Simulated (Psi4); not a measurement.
# C2HBF (SMILES [C]#CBF): UHF-D3(BJ)/pcseg-1

What is the energy change on altering one bond length of C2HBF at UHF-D3(BJ)/pcseg-1? 

The calculation is run with Psi4 1.11.

1 further run of the same task is left out (it didn't finish).

**1. Starting point**

The species is C2HBF (5 atoms), meant as a doublet with charge 0. As SMILES, `[C]#CBF`. The shape is that of a GFN2-xTB optimisation.

Bond lengths: C1–C2 1.204 Å, C2–B3 1.516 Å, B3–F4 1.306 Å, B3–H5 1.173 Å. Angles: C1–C2–B3 174.9°, C2–B3–F4 119.8°, C2–B3–H5 120.8°, F4–B3–H5 119.4°.

**2. Energy and one-electron properties at UHF-D3(BJ)/pcseg-1**

Contents of calc.dat:

```
memory 1600 MB

molecule {
  0 2
  C      1.058500    -1.069460     1.493050
  C      0.496030    -0.402700     0.663670
  B     -0.283370     0.325850    -0.413980
  F     -1.174790    -0.318040    -1.118520
  H     -0.096370     1.464350    -0.624220
  units angstrom
  symmetry c1
}

set {
  basis pcseg-1
  reference uhf
  scf_type pk
}

E, wfn = energy("hf-d3bj2b", return_wfn=True)
oeprop(wfn, "NO_OCCUPATIONS", "DIPOLE", "MAYER_INDICES", "LOWDIN_CHARGES", "QUADRUPOLE", title="HF-D3BJ2B")
print_variables()
```

Command:

```bash
$ psi4 -n 1 calc.dat calc.out
```

calc.out:

```text
Psi4 1.11 release

   => Loading Basis Set <=

    Name: PCSEG-1
    Role: ORBITAL
    Keyword: BASIS

   => HF-D3(BJ): Empirical Dispersion <=

        s6 =       1.000000
        s8 =       0.917100
        a1 =       0.338500
        a2 =       2.883000

         ---------------------------------------------------------
                                   SCF
                              UHF Reference
                        1 Threads,   1525 MiB Core
         ---------------------------------------------------------

  ==> Geometry <==

    Molecular point group: c1
    Full point group: C1

    Geometry (in Angstrom), charge = 0, multiplicity = 2:

       Center              X                  Y                   Z               Mass
    ------------   -----------------  -----------------  -----------------  -----------------
         C            1.183584763613    -0.730556054158     1.503159702555    12.000000000000
         C            0.621114763613    -0.063796054158     0.673779702555    12.000000000000
         B           -0.158285236387     0.664753945842    -0.403870297445    11.009305360000
         F           -1.049705236387     0.020863945842    -1.108410297445    18.998403162730
         H            0.028714763613     1.803253945842    -0.614110297445     1.007825032230

  Running in c1 symmetry.

  Rotational constants: A =      1.69762  B =      0.15994  C =      0.14617 [cm^-1]
  Rotational constants: A =  50893.22689  B =   4794.75233  C =   4381.92285 [MHz]
  Nuclear repulsion =   76.928397593442384

  Charge       = 0
  Multiplicity = 2
  Electrons    = 27
  Nalpha       = 14
  Nbeta        = 13

  ==> Algorithm <==

  SCF Algorithm Type is PK.
  DIIS enabled.
  MOM disabled.
  Fractional occupation disabled.
  Guess Type is SAD.
  Energy threshold   = 1.00e-06
  Density threshold  = 1.00e-06
  Integral threshold = 1.00e-12

  ==> Primary Basis <==

  Basis Set: PCSEG-1
    Blend: PCSEG-1
    Number of shells: 27
    Number of basis functions: 61
    Number of Cartesian functions: 65
    Spherical Harmonics?: true
    Max angular momentum: 2

  ==> Integral Setup <==

  Using in-core PK algorithm.
   Calculation information:
      Number of atoms:                   5
      Number of AO shells:              27
      Number of primitives:             57
      Number of atomic orbitals:        65
      Number of basis functions:        61

      Integral cutoff                 1.00e-12
      Number of threads:                 1

  Performing in-core PK
  Using 3577772 doubles for integral storage.
  We computed 68125 shell quartets total.
  Whereas there are 71631 unique shell quartets.

  ==> DiskJK: Disk-Based J/K Matrices <==

    J tasked:                  Yes
    K tasked:                  Yes
    wK tasked:                  No
    Memory [MiB]:             1144
    Schwarz Cutoff:          1E-12

  Minimum eigenvalue in the overlap matrix is 2.1205204896E-03.
  Reciprocal condition number of the overlap matrix is 4.9085129651E-04.
    Using symmetric orthogonalization.

  ==> Pre-Iterations <==

  SCF Guess: Superposition of Atomic Densities via on-the-fly atomic UHF (no occupation information).

   -------------------------
    Irrep   Nso     Nmo
   -------------------------
     A         61      61
   -------------------------
    Total      61      61
   -------------------------

  ==> Iterations <==

                        Total Energy        Delta E     RMS |[F,P]|

   @UHF iter SAD:  -199.01534400293741   -1.99015e+02   0.00000e+00
   @UHF iter   1:  -200.21649554203358   -1.20115e+00   6.56134e-03 ADIIS/DIIS
   @UHF iter   2:  -200.27288445835066   -5.63889e-02   4.29972e-03 ADIIS/DIIS
   @UHF iter   3:  -200.30427804332317   -3.13936e-02   8.23986e-04 ADIIS/DIIS
   @UHF iter   4:  -200.30752073557514   -3.24269e-03   4.79973e-04 ADIIS/DIIS
   @UHF iter   5:  -200.30916110008772   -1.64036e-03   3.62926e-04 ADIIS/DIIS
   @UHF iter   6:  -200.31055786571653   -1.39677e-03   3.36486e-04 ADIIS/DIIS
   @UHF iter   7:  -200.31344526652217   -2.88740e-03   2.72428e-04 ADIIS/DIIS
   @UHF iter   8:  -200.31698779882771   -3.54253e-03   8.57394e-05 DIIS
   @UHF iter   9:  -200.31678938862009    1.98410e-04   9.14534e-05 DIIS
   @UHF iter  10:  -200.31703998547610   -2.50597e-04   2.78703e-05 DIIS
   @UHF iter  11:  -200.31705900736173   -1.90219e-05   1.00823e-05 DIIS
   @UHF iter  12:  -200.31706054887294   -1.54151e-06   5.42436e-06 DIIS
   @UHF iter  13:  -200.31706116172361   -6.12851e-07   2.32231e-06 DIIS
   @UHF iter  14:  -200.31706122139735   -5.96737e-08   1.60000e-06 DIIS
   @UHF iter  15:  -200.31706127888339   -5.74860e-08   4.12954e-07 DIIS
  Energy and wave function converged.

  ==> Post-Iterations <==

   @Spin Contamination Metric:   3.763826403E-01
   @S^2 Expected:                7.500000000E-01
   @S^2 Observed:                1.126382640E+00
   @S   Expected:                5.000000000E-01
   @S   Observed:                5.000000000E-01

    Orbital Energies [Eh]
    ---------------------

    Alpha Occupied:

       1A    -26.294027     2A    -11.309996     3A    -11.224270
       4A     -7.688870     5A     -1.641252     6A     -1.081079
       7A     -0.827223     8A     -0.742919     9A     -0.702195
      10A     -0.688314    11A     -0.631342    12A     -0.530028
      13A     -0.469281    14A     -0.463474

    Alpha Virtual:

      15A      0.057014    16A      0.149320    17A      0.236205
      18A      0.239402    19A      0.259228    20A      0.290822
      21A      0.349778    22A      0.395160    23A      0.449880
      24A      0.541257    25A      0.594717    26A      0.625644
      27A      0.730248    28A      0.762564    29A      0.827049
      30A      0.856093    31A      0.864321    32A      1.007150
      33A      1.211018    34A      1.324257    35A      1.358204
      36A      1.367116    37A      1.514381    38A      1.515267
      39A      1.652030    40A      1.737094    41A      1.756399
      42A      1.772643    43A      1.957730    44A      1.969908
      45A      2.000881    46A      2.135898    47A      2.200816
      48A      2.218027    49A      2.234756    50A      2.447298
      51A      2.527522    52A      2.632968    53A      2.767374
      54A      2.787646    55A      2.975695    56A      3.034870
      57A      3.199110    58A      3.209374    59A      3.526689
      60A      3.735182    61A      3.870716

    Beta Occupied:

       1A    -26.295173     2A    -11.253292     3A    -11.240134
       4A     -7.687443     5A     -1.644328     6A     -1.040969
       7A     -0.822418     8A     -0.737843     9A     -0.702901
      10A     -0.695484    11A     -0.542351    12A     -0.443756
      13A     -0.430714

    Beta Virtual:

      14A      0.020732    15A      0.086120    16A      0.185025
      17A      0.241555    18A      0.244024    19A      0.258193
      20A      0.283045    21A      0.382831    22A      0.421812
      23A      0.450037    24A      0.545646    25A      0.651554
      26A      0.691178    27A      0.763983    28A      0.804271
      29A      0.813228    30A      0.832498    31A      0.862616
      32A      0.996120    33A      1.273591    34A      1.344480
      35A      1.354293    36A      1.386425    37A      1.515401
      38A      1.525026    39A      1.649543    40A      1.750808
      41A      1.786649    42A      1.799573    43A      1.972585
      44A      1.989933    45A      2.051232    46A      2.148655
      47A      2.218309    48A      2.218636    49A      2.243936
      50A      2.447598    51A      2.548357    52A      2.689117
      53A      2.774411    54A      2.789433    55A      2.992311
      56A      3.049491    57A      3.203877    58A      3.208645
      59A      3.535612    60A      3.743679    61A      3.869912

    Final Occupation by Irrep:
              A
    DOCC [    13 ]
    SOCC [     1 ]
    NA   [    14 ]
    NB   [    13 ]

  @UHF Final Energy:  -200.31706127888339

   => Energetics <=

    Nuclear Repulsion Energy =             76.9283975934423836
    One-Electron Energy =                -426.6109646397999882
    Two-Electron Energy =                 149.3899711918460014
    Total Energy =                       -200.3170612788833864

  UHF NO Occupations:
  HONO-2 :   12  A 1.9102861
  HONO-1 :   13  A 1.8942497
  HONO-0 :   14  A 1.0000000
  LUNO+0 :   15  A 0.1057503
  LUNO+1 :   16  A 0.0897139
  LUNO+2 :   17  A 0.0018790
  LUNO+3 :   18  A 0.0004208

Computation Completed

Properties will be evaluated at   0.000000,   0.000000,   0.000000 [a0]

Properties computed using the SCF density matrix

 Multipole Moments:

 ------------------------------------------------------------------------------------
     Multipole            Electronic (a.u.)      Nuclear  (a.u.)        Total (a.u.)
 ------------------------------------------------------------------------------------

 L = 1.  Multiply by 2.5417464519 to convert [e a0] to [Debye]
 Dipole X            :         -0.8842261            1.1681127            0.2838866
 Dipole Y            :         -0.8811132            1.0368673            0.1557541
 Dipole Z            :         -0.6129642            0.8550670            0.2421028
 Magnitude           :                                                    0.4043077

 ------------------------------------------------------------------------------------

	total time  =          3 seconds =       0.05 minutes

Properties will be evaluated at   0.000000,   0.000000,   0.000000 [a0]

Properties computed using the HF-D3BJ2B density matrix

 Multipole Moments:

 ------------------------------------------------------------------------------------
     Multipole            Electronic (a.u.)      Nuclear  (a.u.)        Total (a.u.)
 ------------------------------------------------------------------------------------

 L = 1.  Multiply by 2.5417464519 to convert [e a0] to [Debye]
 Dipole X            :         -0.8842261            1.1681127            0.2838866
 Dipole Y            :         -0.8811132            1.0368673            0.1557541
 Dipole Z            :         -0.6129642            0.8550670            0.2421028
 Magnitude           :                                                    0.4043077

 L = 2.  Multiply by 1.3450342976 to convert [e a0^2] to [Debye ang]
 Quadrupole XX       :        -91.3241057           74.1458906          -17.1782151
 Quadrupole XY       :         20.6791319          -21.7736062           -1.0944742
 Quadrupole XZ       :        -86.2015837           85.5598743           -0.6417095
 Quadrupole YY       :        -47.7071649           31.0390673          -16.6680976
 Quadrupole YZ       :         32.9624078          -33.9417658           -0.9793580
 Quadrupole ZZ       :       -118.3975846          101.8848261          -16.5127585
 Traceless XX        :         -5.5144873            5.1226292           -0.3918581
 Traceless YY        :         38.1024535          -37.9841940            0.1182594
 Traceless ZZ        :        -32.5879662           32.8615648            0.2735986

 ------------------------------------------------------------------------------------
  Lowdin Charges: (a.u.)
   Center  Symbol    Alpha    Beta     Spin     Total
       1     C     3.81601  2.10502  1.71099  0.07897
       2     C     2.75098  3.41566 -0.66468 -0.16663
       3     B     2.35715  2.38658 -0.02943  0.25626
       4     F     4.54907  4.56233 -0.01326 -0.11140
       5     H     0.52679  0.53042 -0.00363 -0.05720

  Total alpha = 14.00000, Total beta = 13.00000, Total charge = -0.00000

  Mayer Bond Indices:

  Total Bond Index:
  Irrep: 1 Size: 5 x 5

                 1                   2                   3                   4                   5

    1     0.00000000000000     2.26365563559398    -0.01039846562767     0.00684485737517     0.00477732106618
    2     2.26365563559398     0.00000000000000     0.95561875467064    -0.00455583282556    -0.02273662707985
    3    -0.01039846562767     0.95561875467064     0.00000000000000     1.04731636161119     0.97545208811731
    4     0.00684485737517    -0.00455583282556     1.04731636161119     0.00000000000000    -0.00050830562112
    5     0.00477732106618    -0.02273662707985     0.97545208811731    -0.00050830562112     0.00000000000000

  Alpha Contribution:
  Irrep: 1 Size: 5 x 5

                 1                   2                   3                   4                   5

    1     0.00000000000000     1.10402120419118    -0.01830886413372     0.00330921136182     0.00161108886641
    2     1.10402120419118     0.00000000000000     0.47934999127996    -0.00110473465888    -0.00995363672879
    3    -0.01830886413372     0.47934999127996     0.00000000000000     0.53279636075394     0.48462068487889
    4     0.00330921136182    -0.00110473465888     0.53279636075394     0.00000000000000     0.00010876023859
    5     0.00161108886641    -0.00995363672879     0.48462068487889     0.00010876023859     0.00000000000000

  Beta Contribution:
  Irrep: 1 Size: 5 x 5

                 1                   2                   3                   4                   5

    1     0.00000000000000     1.15963443140279     0.00791039850604     0.00353564601336     0.00316623219977
    2     1.15963443140279     0.00000000000000     0.47626876339068    -0.00345109816668    -0.01278299035106
    3     0.00791039850604     0.47626876339068     0.00000000000000     0.51452000085725     0.49083140323842
    4     0.00353564601336    -0.00345109816668     0.51452000085725     0.00000000000000    -0.00061706585971
    5     0.00316623219977    -0.01278299035106     0.49083140323842    -0.00061706585971     0.00000000000000

  Atomic Valences:

 #  #
 Irrep: 1
      1:    2.264879348407657
      2:    3.191981930359202
      3:    2.967988738771465
      4:    1.049097080539682
      5:    0.956984476482523

  Natural Orbital Occupations:

  Alpha Occupations:
  HONO-2 :   12  A    1.000
  HONO-1 :   13  A    1.000
  HONO-0 :   14  A    1.000
  LUNO+0 :   15  A    0.000
  LUNO+1 :   16  A    0.000
  LUNO+2 :   17  A    0.000
  LUNO+3 :   18  A    0.000

  Beta Occupations:
  HONO-2 :   11  A    1.000
  HONO-1 :   12  A    1.000
  HONO-0 :   13  A    1.000
  LUNO+0 :   14  A    0.000
  LUNO+1 :   15  A    0.000
  LUNO+2 :   16  A    0.000
  LUNO+3 :   17  A    0.000

  Total Occupations:
  HONO-2 :   11  A    2.000
  HONO-1 :   12  A    2.000
  HONO-0 :   13  A    2.000
  LUNO+0 :   14  A    1.000
  LUNO+1 :   15  A    0.000
  LUNO+2 :   16  A    0.000
  LUNO+3 :   17  A    0.000

  Variable Map:
  ----------------------------------------------------------------------------
  "CURRENT ENERGY"                         =>    -200.317061278883
  "CURRENT REFERENCE ENERGY"               =>    -200.317061278883
  "DD SOLVATION ENERGY"                    =>       0.000000000000
  "DISPERSION CORRECTION ENERGY"           =>      -0.024465424372
  "HF KINETIC ENERGY"                      =>     200.911579536787
  "HF POTENTIAL ENERGY"                    =>    -401.228640815670
  "HF TOTAL ENERGY"                        =>    -200.292595854512
  "HF VIRIAL RATIO"                        =>       1.997040896004
  "HF-D3(BJ) DISPERSION CORRECTION ENERGY" =>      -0.024465424372
  "NUCLEAR REPULSION ENERGY"               =>      76.928397593442
  "ONE-ELECTRON ENERGY"                    =>    -426.610964639800
  "PCM POLARIZATION ENERGY"                =>       0.000000000000
  "PE ENERGY"                              =>       0.000000000000
  "SCF ITERATION ENERGY"                   =>    -200.317061278883
  "SCF ITERATIONS"                         =>      15.000000000000
  "SCF TOTAL ENERGY"                       =>    -200.317061278883
  "TWO-ELECTRON ENERGY"                    =>     149.389971191846

  Array Variable Map:
  ----------------------------------------------------------------------------
  "CURRENT DIPOLE"                         =>       0.283886633294 ... 0.242102769462 1 by 3
  "HF-D3BJ2B DIPOLE"                       =>       0.283886633294 ... 0.242102769462 1 by 3
  "HF-D3BJ2B QUADRUPOLE"                   =>     -17.178215130579 ... -16.512758452433 1 by 6
  "SCF DIPOLE"                             =>       0.283886633294 ... 0.242102769462 1 by 3
  "SCF TOTAL ENERGIES"                     =>    -199.015344002937 ... -200.317061278883 1 by 16

    Psi4 run time: 0:00:02.54
```

Wall time 3.9 s (1 thread of Intel Xeon Platinum 8488C (Sapphire Rapids), shared host); peak memory 0.42 GiB.

Atomic charges (e):

```tsv
atom	Löwdin
C1	+0.079
C2	-0.167
B3	+0.256
F4	-0.111
H5	-0.057
```

(Part 1 of 2 ends here.)
